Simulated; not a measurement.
# HfNb3F: what a guessed cell relaxes into, part 2 of 3

Aim: relax a trial structure of HfNb3F and see where it ends.

DFT PBE, scalar-relativistic, plane waves, PAW. The steps go on from the part before.

## (4) Another rough relaxation

The end of the coarse run is made exact in the group found at a tolerance of 0.06 Å and reduced to its primitive cell.

File input.yaml:

```yaml
crystal:
  lattice:
    - [2.689677334, -5.4121578193, 0.0]
    - [2.689677334, 5.4121578193, 0.0]
    - [0.0, 0.0, 3.919929091]
  atoms:
    - { symbol: Hf, position: [0.0, 0.0, 0.5] }
    - { symbol: Nb, position: [0.7448785165, 0.2551214835, 0.5] }
    - { symbol: Nb, position: [0.2551214835, 0.7448785165, 0.5] }
    - { symbol: Nb, position: [0.5, 0.5, 0.5] }
    - { symbol: F, position: [0.5, 0.5, 0.0] }
basis:
  ecutwfc: 420
kpoints:
  mp_grid: { grid: [4, 4, 4] }
hamiltonian:
  xc: pbe
scf:
  occupations: { method: gaussian, width: 0.1 }
  lower_state_search: "off"
output:
  forces: true
  stress: true
  eigenvalues: true
relax:
  adjacent_minimum: "off"
  f_tol: 0.04
  max_steps: 70
  cell: { stress_tol: 0.4 }
```

Run with:

```sh
> dft run input.yaml --threads 1 --pin off --max-ram 2560MiB --backend cpu --events-out ev --progress --plain --runs-dir out
```

Standard output:

```text
Warning: RAYON_NUM_THREADS=1 ignored (pool sized by the plan → 1); use --threads N
Engine: dft, x86_64-unknown-linux-gnu
Pseudopotentials: kind: paw
Pseudopotential: Hf, paw, valence charge 26, recommended cutoff 420 eV (normal), Hf.paw
Pseudopotential: Nb, paw, valence charge 13, recommended cutoff 420 eV (normal), Nb.paw
Pseudopotential: F, paw, valence charge 7, recommended cutoff 420 eV (normal), F.paw
Functional definition: PBE
  parameter kappa = 0.804
  parameter beta = 0.06672455060314922
  exchange = pbe_x(kappa = kappa, mu = beta*pi^2/3)
  correlation = pbe_c(beta = beta)
Crystal: 5 atoms, lattice volume = 114.124 Å³
Basis set: ecut = 420 eV, 2207 PW (Γ), exchange–correlation on 90×90×54 points (8 copies of the dense FFT grid, shifted against one another)
Bands: 44, of which v1, the nominal top of the filled ones, is band 36 counted from 1 (35 counted from 0)
Symmetry: 8 space group operations
Space group: Cmmm (ITA 65), of the structure as read, at distance tolerance 4.9e-5 Å
k-points: 21 of 64
Non-local potential: Hf, projectors of the file, l = 0: 3, l = 1: 2, l = 2: 2, l = 3: 3
Non-local potential: Nb, projectors of the file, l = 0: 3, l = 1: 2, l = 2: 2, l = 3: 1
Non-local potential: F, projectors of the file, l = 0: 2, l = 1: 2, l = 2: 1
PAW form: soft (Blöchl's): semilocal exchange-correlation on the pseudo side does not see the compensation charge
PAW one-centre angular grid: Hf, 590 points (default); XC on 64 Gauss nodes
PAW one-centre angular grid: Nb, 590 points (default); XC on 64 Gauss nodes
PAW one-centre angular grid: F, 110 points (default); XC on 64 Gauss nodes
Initial density: superposition of atomic densities (neutral atoms: chi_scale 0, normalization atom), corrected by the library's trained network
Initial wavefunctions: pseudopotential atomic-orbital guess
Functional: x = pbe(κ = 0.804, μ = 0.2195149727645171), c = pbe(β = 0.06672455060314922)
SCF iter   1: F=—  HF=-30179.896791 eV  |F-HF|=—  |Δ(HF+E_count)|=         —  Δρ=1.02e-2  dr2=1.35e-1  ethr=1.77e-3  ⟨swp⟩=4.7  Hψ=3055  notcnv=0
preconditioner: auto → Kerker (q_TF=auto, 2.527 Å⁻¹)  [metal: Δε(μ)=0.002 eV  Ē_g=7.846 eV  σ=0.100 eV  W_gap=0.01  n_scr=28 (ndim 8)  ℏωp=21.4 eV  f_vac=0.000  D(μ)=5.60/eV (n_scr^D=48)]
SCF iter   2: F=—  HF=-30179.875004 eV  |F-HF|=—  |Δ(HF+E_count)|=   2.18e-2  Δρ=5.53e-3  dr2=4.73e-2  ethr=1.88e-4  ⟨swp⟩=1.3  Hψ=1098  notcnv=0
SCF iter   3: F=—  HF=-30179.863646 eV  |F-HF|=—  |Δ(HF+E_count)|=   1.14e-2  Δρ=1.31e-3  dr2=4.00e-3  ethr=6.57e-5  ⟨swp⟩=2.1  Hψ=1107  notcnv=0
SCF iter   4: F=—  HF=-30179.863131 eV  |F-HF|=—  |Δ(HF+E_count)|=   5.15e-4  Δρ=5.73e-4  dr2=3.71e-4  ethr=5.56e-6  ⟨swp⟩=2.3  Hψ=1370  notcnv=0
SCF iter   5: F=—  HF=-30179.863139 eV  |F-HF|=—  |Δ(HF+E_count)|=   7.94e-6  Δρ=2.65e-4  dr2=1.01e-4  ethr=5.16e-7  ⟨swp⟩=2.1  Hψ=1646  notcnv=0
SCF iter   6: F=—  HF=-30179.863050 eV  |F-HF|=—  |Δ(HF+E_count)|=   8.89e-5  Δρ=1.18e-4  dr2=1.29e-5  ethr=1.40e-7  ⟨swp⟩=2.0  Hψ=1647  notcnv=0
SCF iter   7: F=—  HF=-30179.863659 eV  |F-HF|=—  |Δ(HF+E_count)|=   6.09e-4  Δρ=4.27e-5  dr2=1.69e-6  ethr=1.79e-8  ⟨swp⟩=2.0  Hψ=1646  notcnv=0  defer=7
SCF iter   8: F=-30179.863660 eV  HF=-30179.863660 eV  |F-HF|=5.40e-8  |Δ(HF+E_count)|=   1.01e-6  Δρ=9.82e-6  dr2=8.56e-8  ethr=1.39e-10  ⟨swp⟩=7.7  Hψ=3985  notcnv=0
SCF 1 converged in 8 iterations: F = -30179.863660 eV  dr2 = 8.56e-8
relax step   1: F+E_penalty+E_count = -30179.86366025 eV  Δ(F+E_penalty+E_count) = +0.000e0 eV  max|allowed force component| = 2.234e-1 eV/Å  Δτ_max = 0.0000 Å  P = +0.548 GPa  Ω = 114.124 Å³  (8 SCF iters, dr2 threshold 1.00e-7 eV, accepted)
Crystal: 5 atoms, lattice volume = 113.685 Å³
Basis set: ecut = 420 eV, 2181 PW (Γ), exchange–correlation on 90×90×54 points (8 copies of the dense FFT grid, shifted against one another)
Initial density: handed on by an earlier stage of this run
Initial wavefunctions: those handed on with the density
iter 1 solved again at ethr=2.98e-4 eV; its pass at ethr=3.10e-3 eV (dr2=2.14e-1 eV) is discarded
SCF iter   1: F=—  HF=-30179.911781 eV  |F-HF|=—  |Δ(HF+E_count)|=         —  Δρ=8.82e-3  dr2=2.22e-1  ethr=2.98e-4  ⟨swp⟩=1.0  Hψ=4467  notcnv=0
preconditioner: auto → Kerker (q_TF=auto, 2.528 Å⁻¹)  [metal: Δε(μ)=0.013 eV  Ē_g=7.851 eV  σ=0.100 eV  W_gap=0.08  n_scr=28 (ndim 8)  ℏωp=21.5 eV  f_vac=0.000  D(μ)=7.10/eV (n_scr^D=66)]
SCF iter   2: F=—  HF=-30179.891272 eV  |F-HF|=—  |Δ(HF+E_count)|=   2.05e-2  Δρ=4.10e-3  dr2=4.59e-2  ethr=2.98e-4  ⟨swp⟩=1.4  Hψ=932  notcnv=0
SCF iter   3: F=—  HF=-30179.885425 eV  |F-HF|=—  |Δ(HF+E_count)|=   5.85e-3  Δρ=9.44e-4  dr2=1.88e-3  ethr=6.38e-5  ⟨swp⟩=2.0  Hψ=1089  notcnv=0
SCF iter   4: F=—  HF=-30179.884911 eV  |F-HF|=—  |Δ(HF+E_count)|=   5.14e-4  Δρ=5.90e-4  dr2=5.30e-4  ethr=2.61e-6  ⟨swp⟩=2.0  Hψ=1681  notcnv=0
SCF iter   5: F=—  HF=-30179.884704 eV  |F-HF|=—  |Δ(HF+E_count)|=   2.07e-4  Δρ=2.33e-4  dr2=1.06e-4  ethr=7.36e-7  ⟨swp⟩=2.0  Hψ=1229  notcnv=0
SCF iter   6: F=—  HF=-30179.885331 eV  |F-HF|=—  |Δ(HF+E_count)|=   6.27e-4  Δρ=8.43e-5  dr2=1.18e-5  ethr=1.47e-7  ⟨swp⟩=2.0  Hψ=1577  notcnv=0
SCF iter   7: F=—  HF=-30179.885330 eV  |F-HF|=—  |Δ(HF+E_count)|=   6.93e-7  Δρ=2.65e-5  dr2=1.17e-6  ethr=1.64e-8  ⟨swp⟩=2.0  Hψ=1210  notcnv=0
SCF iter   8: F=-30179.885330 eV  HF=-30179.885330 eV  |F-HF|=4.51e-8  |Δ(HF+E_count)|=   5.11e-8  Δρ=8.34e-6  dr2=1.20e-7  ethr=6.94e-10  ⟨swp⟩=5.9  Hψ=3712  notcnv=0
SCF 2 converged in 8 iterations: F = -30179.885330 eV  dr2 = 1.20e-7
relax step   2: F+E_penalty+E_count = -30179.88533034 eV  Δ(F+E_penalty+E_count) = -2.167e-2 eV  max|allowed force component| = 1.205e-1 eV/Å  Δτ_max = 0.0482 Å  P = +1.023 GPa  Ω = 113.685 Å³  energy of the carried Pulay correction = +3.347e-4 eV  (8 SCF iters, dr2 threshold 5.00e-7 eV, accepted)
Crystal: 5 atoms, lattice volume = 115.210 Å³
Basis set: ecut = 420 eV, 2209 PW (Γ), exchange–correlation on 90×90×54 points (8 copies of the dense FFT grid, shifted against one another)
iter 1 solved again at ethr=7.92e-5 eV; its pass at ethr=3.10e-3 eV (dr2=5.70e-2 eV) is discarded
SCF iter   1: F=—  HF=-30179.897556 eV  |F-HF|=—  |Δ(HF+E_count)|=         —  Δρ=3.94e-3  dr2=5.72e-2  ethr=7.92e-5  ⟨swp⟩=1.0  Hψ=4266  notcnv=0
preconditioner: auto → Kerker (q_TF=auto, 2.523 Å⁻¹)  [metal: Δε(μ)=0.038 eV  Ē_g=7.776 eV  σ=0.100 eV  W_gap=0.21  n_scr=28 (ndim 8)  ℏωp=21.3 eV  f_vac=0.000  D(μ)=6.47/eV (n_scr^D=62)]
SCF iter   2: F=—  HF=-30179.892289 eV  |F-HF|=—  |Δ(HF+E_count)|=   5.27e-3  Δρ=1.82e-3  dr2=1.46e-2  ethr=7.92e-5  ⟨swp⟩=1.3  Hψ=930  notcnv=0
SCF iter   3: F=—  HF=-30179.890223 eV  |F-HF|=—  |Δ(HF+E_count)|=   2.07e-3  Δρ=5.35e-4  dr2=8.36e-4  ethr=2.03e-5  ⟨swp⟩=2.0  Hψ=1026  notcnv=0
SCF iter   4: F=—  HF=-30179.890057 eV  |F-HF|=—  |Δ(HF+E_count)|=   1.65e-4  Δρ=3.78e-4  dr2=2.59e-4  ethr=1.16e-6  ⟨swp⟩=2.0  Hψ=1683  notcnv=0
SCF iter   5: F=—  HF=-30179.890599 eV  |F-HF|=—  |Δ(HF+E_count)|=   5.41e-4  Δρ=1.59e-4  dr2=3.71e-5  ethr=3.60e-7  ⟨swp⟩=2.0  Hψ=1480  notcnv=0
SCF iter   6: F=—  HF=-30179.890595 eV  |F-HF|=—  |Δ(HF+E_count)|=   3.42e-6  Δρ=5.54e-5  dr2=3.56e-6  ethr=5.16e-8  ⟨swp⟩=2.0  Hψ=1282  notcnv=0
SCF iter   7: F=-30179.890597 eV  HF=-30179.890597 eV  |F-HF|=2.72e-9  |Δ(HF+E_count)|=   1.61e-6  Δρ=1.46e-5  dr2=2.91e-7  ethr=6.94e-10  ⟨swp⟩=3.7  Hψ=4110  notcnv=0
SCF 3 converged in 7 iterations: F = -30179.890597 eV  dr2 = 2.91e-7
relax step   3: F+E_penalty+E_count = -30179.89059691 eV  Δ(F+E_penalty+E_count) = -5.267e-3 eV  max|allowed force component| = 2.908e-2 eV/Å  Δτ_max = 0.0097 Å  P = -0.205 GPa  Ω = 115.210 Å³  energy of the carried Pulay correction = -8.205e-4 eV  (7 SCF iters, dr2 threshold 5.00e-7 eV, accepted)
Crystal: 5 atoms, lattice volume = 115.043 Å³
iter 1 solved again at ethr=4.38e-7 eV; its pass at ethr=3.10e-3 eV (dr2=3.16e-4 eV) is discarded
SCF iter   1: F=—  HF=-30179.890681 eV  |F-HF|=—  |Δ(HF+E_count)|=         —  Δρ=4.67e-4  dr2=3.74e-4  ethr=4.38e-7  ⟨swp⟩=2.0  Hψ=4156  notcnv=0
preconditioner: auto → Kerker (q_TF=auto, 2.523 Å⁻¹)  [metal: Δε(μ)=0.010 eV  Ē_g=7.787 eV  σ=0.100 eV  W_gap=0.06  n_scr=28 (ndim 8)  ℏωp=21.3 eV  f_vac=0.000  D(μ)=6.75/eV (n_scr^D=62)]
SCF iter   2: F=—  HF=-30179.891296 eV  |F-HF|=—  |Δ(HF+E_count)|=   6.16e-4  Δρ=2.00e-4  dr2=7.96e-5  ethr=4.38e-7  ⟨swp⟩=2.0  Hψ=1006  notcnv=0
SCF iter   3: F=—  HF=-30179.891277 eV  |F-HF|=—  |Δ(HF+E_count)|=   1.87e-5  Δρ=6.16e-5  dr2=9.86e-6  ethr=1.11e-7  ⟨swp⟩=1.5  Hψ=973  notcnv=0
SCF iter   4: F=—  HF=-30179.891275 eV  |F-HF|=—  |Δ(HF+E_count)|=   2.82e-6  Δρ=2.88e-5  dr2=1.23e-6  ethr=1.37e-8  ⟨swp⟩=2.0  Hψ=1339  notcnv=0
iter 5 did not close the SCF: its close was put off for the readings that it lacked (scf_convergence_deferred on its scf_iter line)
SCF iter   5: F=-30179.891274 eV  HF=-30179.891274 eV  |F-HF|=4.18e-8  |Δ(HF+E_count)|=   2.63e-7  Δρ=8.59e-6  dr2=9.58e-8  ethr=1.71e-9  ⟨swp⟩=2.0  Hψ=1367  notcnv=0
SCF iter   6: F=-30179.891274 eV  HF=-30179.891274 eV  |F-HF|=1.10e-7  |Δ(HF+E_count)|=   3.37e-8  Δρ=4.80e-6  dr2=3.26e-8  ethr=1.33e-10  ⟨swp⟩=2.7  Hψ=3483  notcnv=0
SCF 4 converged in 6 iterations: F = -30179.891274 eV  dr2 = 3.26e-8
relax step   4: F+E_penalty+E_count = -30179.89127431 eV  Δ(F+E_penalty+E_count) = -6.774e-4 eV  max|allowed force component| = 1.052e-2 eV/Å  Δτ_max = 0.0019 Å  P = -0.059 GPa  Ω = 115.043 Å³  energy of the carried Pulay correction = -6.943e-4 eV  (6 SCF iters, dr2 threshold 5.00e-7 eV, accepted)
Initial wavefunctions: pseudopotential atomic-orbital guess (no wavefunctions were taken with the density)
iter 1 solved again at ethr=4.00e-8 eV; its pass at ethr=3.10e-3 eV (dr2=2.88e-5 eV) is discarded
SCF iter   1: F=—  HF=-30179.891339 eV  |F-HF|=—  |Δ(HF+E_count)|=         —  Δρ=8.87e-5  dr2=1.20e-6  ethr=4.00e-8  ⟨swp⟩=3.5  Hψ=5763  notcnv=0
preconditioner: auto → Kerker (q_TF=auto, 2.523 Å⁻¹)  [metal: Δε(μ)=0.005 eV  Ē_g=7.789 eV  σ=0.100 eV  W_gap=0.03  n_scr=28 (ndim 8)  ℏωp=21.3 eV  f_vac=0.000  D(μ)=6.71/eV (n_scr^D=62)]
SCF iter   2: F=—  HF=-30179.892027 eV  |F-HF|=—  |Δ(HF+E_count)|=   6.88e-4  Δρ=4.36e-5  dr2=2.74e-7  ethr=1.67e-9  ⟨swp⟩=3.0  Hψ=2098  notcnv=0
SCF iter   3: F=—  HF=-30179.892032 eV  |F-HF|=—  |Δ(HF+E_count)|=   4.98e-6  Δρ=1.70e-5  dr2=5.91e-8  ethr=3.81e-10  ⟨swp⟩=2.0  Hψ=1239  notcnv=0
SCF iter   4: F=—  HF=-30179.892033 eV  |F-HF|=—  |Δ(HF+E_count)|=   6.54e-7  Δρ=7.52e-6  dr2=1.50e-8  ethr=8.20e-11  ⟨swp⟩=2.0  Hψ=1208  notcnv=0
iter 5 did not close the SCF: its close was put off for the readings that it lacked (scf_convergence_deferred on its scf_iter line)
SCF iter   5: F=-30179.892033 eV  HF=-30179.892033 eV  |F-HF|=3.65e-9  |Δ(HF+E_count)|=   1.26e-7  Δρ=1.92e-6  dr2=2.74e-9  ethr=2.08e-11  ⟨swp⟩=2.0  Hψ=1307  notcnv=0
SCF iter   6: F=-30179.892033 eV  HF=-30179.892033 eV  |F-HF|=3.35e-10  |Δ(HF+E_count)|=   5.30e-9  Δρ=6.57e-7  dr2=6.75e-10  ethr=3.81e-12  ⟨swp⟩=2.3  Hψ=2978  notcnv=0
SCF 5 converged in 6 iterations: F = -30179.892033 eV  dr2 = 6.75e-10
relax step   5: F+E_penalty+E_count = -30179.89203275 eV  Δ(F+E_penalty+E_count) = -7.584e-4 eV  max|allowed force component| = 1.051e-2 eV/Å  Δτ_max = 0.0000 Å  P = -0.045 GPa  Ω = 115.043 Å³  stress off target by 2.03e-1 GPa  SCF on the basis re-selected at this cell (its energy is not comparable with the rows above)  (6 SCF iters)
basis re-selected at this cell: Δ(F+E_penalty+E_count) = -7.584e-4 eV, ΔP = +0.014 GPa vs the last step (what re-selecting the basis moved, of the pressure what is left beyond the Pulay correction that the steps carried, after the strain that the cell walked since its last selection, with what the two solves' SCF thresholds leave and, on support functions, any second-order correction that the steps lacked; it is no measure of the basis error at this ecutwfc). This SCF's stress stands 2.03e-1 GPa from its target on what of the cell is left free (relax.cell.stress_tol is 4.00e-1 GPa) and its largest allowed force component is 1.05e-2 eV/Å (relax.f_tol is 4.00e-2 eV/Å): within both
SCF converged after 6 iterations
Free energy (F): -30179.892033 eV
Harris-Foulkes:  -30179.892033 eV  (|F-HF|=3.35e-10)
Internal energy: -30179.858484 eV  (E = F + TS)
E sigma→0 (E₀):  -30179.875258 eV
Entropy (-TS):   -0.033549 eV (-6.710 meV/atom)
Fermi energy:    11.942330 eV
--- Per-component energies (eV) ---
  E_band       = -626.131165
  E_kinetic    = 1812.647746
  E_local      = -10710.936453  (includes V_loc(G=0)·N_el)
  E_nonlocal   = -803.977969
  E_hartree    = 4522.609472
  E_xc         = -900.150695
  E_vxc        = -998.862807  (∫ρ·V_xc dr)
  E_paw        = -16350.851392  (= ΣΔE_a)
  E_vpaw       = 1029.777350  (= ΣTr[D̂ρ^β])
  E_aug_tail   = 0.002087  (compensation charges beyond the density's cutoff)
  E_ewald      = -7749.201281
  E_smearing   = -0.033549  (= −TS)
  E_closure    = 0.000000  (closes the sum)
  Σ components = -30179.892033   (vs F -30179.892033, Δ=0.00e0)
--- Forces (eV/Å), atoms counted from 1 ---
  atom   1  Hf     0.00000000     0.00000000     0.00000000
  atom   2  Nb     0.00000000     0.01051030     0.00000000
  atom   3  Nb     0.00000000    -0.01051030     0.00000000
  atom   4  Nb     0.00000000     0.00000000     0.00000000
  atom   5  F     -0.00000000     0.00000000     0.00000000
  max |Σ_I F_I| component: 6.31e-30 eV/Å
--- Stress (GPa, compression-positive) ---
        0.047907       0.000000       0.000000
        0.000000      -0.203263       0.000000
        0.000000       0.000000       0.020913
  P = ⅓ Tr σ = -0.0448 GPa (-0.448 kbar)
--- Band table (eV; the first three rows and the last of 21) ---
  k-point 0: bands = ["-50.1272", "-43.0294", "-42.8251", "-42.6786", "-19.8249", "-19.6903", "-19.5791", "-19.5091", "-18.9599", "-18.8432", "-18.8408", "-18.8391", "-18.7616", "-18.2295", "-18.1493", "-18.0714", "-13.8020", "-0.1286", "-0.1260", "-0.1190", "-0.0956", "-0.0952", "-0.0706", "-0.0689", "5.0946", "5.2234", "5.2591", "7.0029", "9.3109", "9.9696", "9.9816", "9.9934", "10.3671", "10.4794", "11.0932", "11.2231", "12.1355", "12.6584", "13.1277", "13.3617", "13.5780", "13.6062", "14.0611", "14.1157"]
  k-point 1: bands = ["-50.1269", "-43.0272", "-42.8242", "-42.6780", "-19.8220", "-19.7817", "-19.6869", "-19.5774", "-18.9838", "-18.8584", "-18.8396", "-18.8368", "-18.7742", "-18.2285", "-18.1484", "-18.0704", "-13.1864", "-0.1311", "-0.1243", "-0.1174", "-0.0961", "-0.0956", "-0.0705", "-0.0689", "3.7687", "4.8924", "4.9369", "7.3879", "9.3356", "10.0439", "10.0462", "10.0852", "10.4422", "10.7601", "10.7613", "11.5909", "12.6907", "13.1234", "13.2720", "13.4163", "13.7406", "13.9747", "14.0978", "14.8149"]
  k-point 2: bands = ["-50.1266", "-43.0250", "-42.8232", "-42.6775", "-20.0217", "-19.8191", "-19.6836", "-19.5757", "-19.0040", "-18.8734", "-18.8386", "-18.8346", "-18.7867", "-18.2275", "-18.1474", "-18.0693", "-12.5738", "-0.1335", "-0.1225", "-0.1159", "-0.0965", "-0.0961", "-0.0704", "-0.0688", "2.6055", "4.6060", "4.6576", "7.8038", "9.3605", "10.1078", "10.1634", "10.2515", "10.2553", "10.2884", "11.4468", "11.9465", "12.7552", "13.2352", "13.7442", "13.7961", "13.9721", "14.1260", "15.1791", "15.2310"]
  k-point 20: bands = ["-50.1265", "-43.0029", "-42.8672", "-42.6557", "-20.0188", "-19.7594", "-19.6090", "-19.4967", "-19.0154", "-19.0120", "-18.9594", "-18.9552", "-18.7529", "-18.1624", "-18.1357", "-18.0121", "-12.5738", "-0.1337", "-0.1223", "-0.1163", "-0.0965", "-0.0959", "-0.0697", "-0.0675", "2.6070", "4.5908", "4.6773", "8.3493", "8.9254", "9.3442", "10.0697", "10.1322", "10.7169", "11.0005", "11.6948", "11.9085", "12.2495", "12.3365", "14.0547", "14.1849", "14.8624", "15.0514", "15.0799", "15.2037"]
--- Relaxed structure (4 steps of the walk, 4 accepted, 1 SCFs on fresh bases) ---
  F+E_penalty+E_count = -30179.89203275 eV   max|allowed force component| = 1.051e-2 eV/Å   (the final SCF, on the basis selected at the relaxed cell)
  cell:  # Å, volume = 115.0426 Å³
    - [2.704128439914907, -5.348178101597662, 0.0]
    - [2.704128439914907, 5.348178101597662, 0.0]
    - [0.0, 0.0, 3.977366071828564]
  atoms:
    - { symbol: Hf, position: [-4.0065430783233284e-21, 4.0065430783234006e-21, 0.49999999999999994] }
    - { symbol: Nb, position: [0.7482636149674393, 0.2517363850325607, 0.49999999999999994] }
    - { symbol: Nb, position: [0.2517363850325607, 0.7482636149674393, 0.49999999999999994] }
    - { symbol: Nb, position: [0.5, 0.5, 0.49999999999999994] }
    - { symbol: F, position: [0.5, 0.5, 0.0] }
```

It took 33 s on 1 thread of Intel Xeon Platinum 8259CL at 2.50GHz (Skylake/Cascade Lake), shared host; peak memory 0.52 GiB.

Relaxation path:

```csv
step,energy from step 1 (eV/cell),largest force component (eV/Å),pressure (GPa),volume (Å³)
1,0.0000,0.2234,0.55,114.12
2,-0.0217,0.1205,1.02,113.68
3,-0.0269,0.0291,-0.20,115.21
4,-0.0276,0.0105,-0.06,115.04
5,-0.0284,0.0105,-0.04,115.04
```

Step 1 is the start. Step 5 repeats the geometry before it on a plane-wave basis chosen anew for that cell, so its energy need not be comparable with the rows above.

Lengths and angles in the start's conventional setting:

|  | before | after | change |
| --- | --- | --- | --- |
| a (Å) | 5.379 | 5.408 | +0.5 % |
| b (Å) | 10.824 | 10.696 | -1.2 % |
| c (Å) | 3.920 | 3.977 | +1.5 % |
| volume (Å³/atom) | 22.82 | 23.01 | +0.8 % |
| shortest distance (Å) | 1.960 | 1.989 | +1.5 % |
| space group (0.01 Å) | Cmmm | Cmmm | same |

Forces and stress were held to the start's 8 operations: a distortion of lower symmetry was not tested.

(Continued in part 3 of 3.)
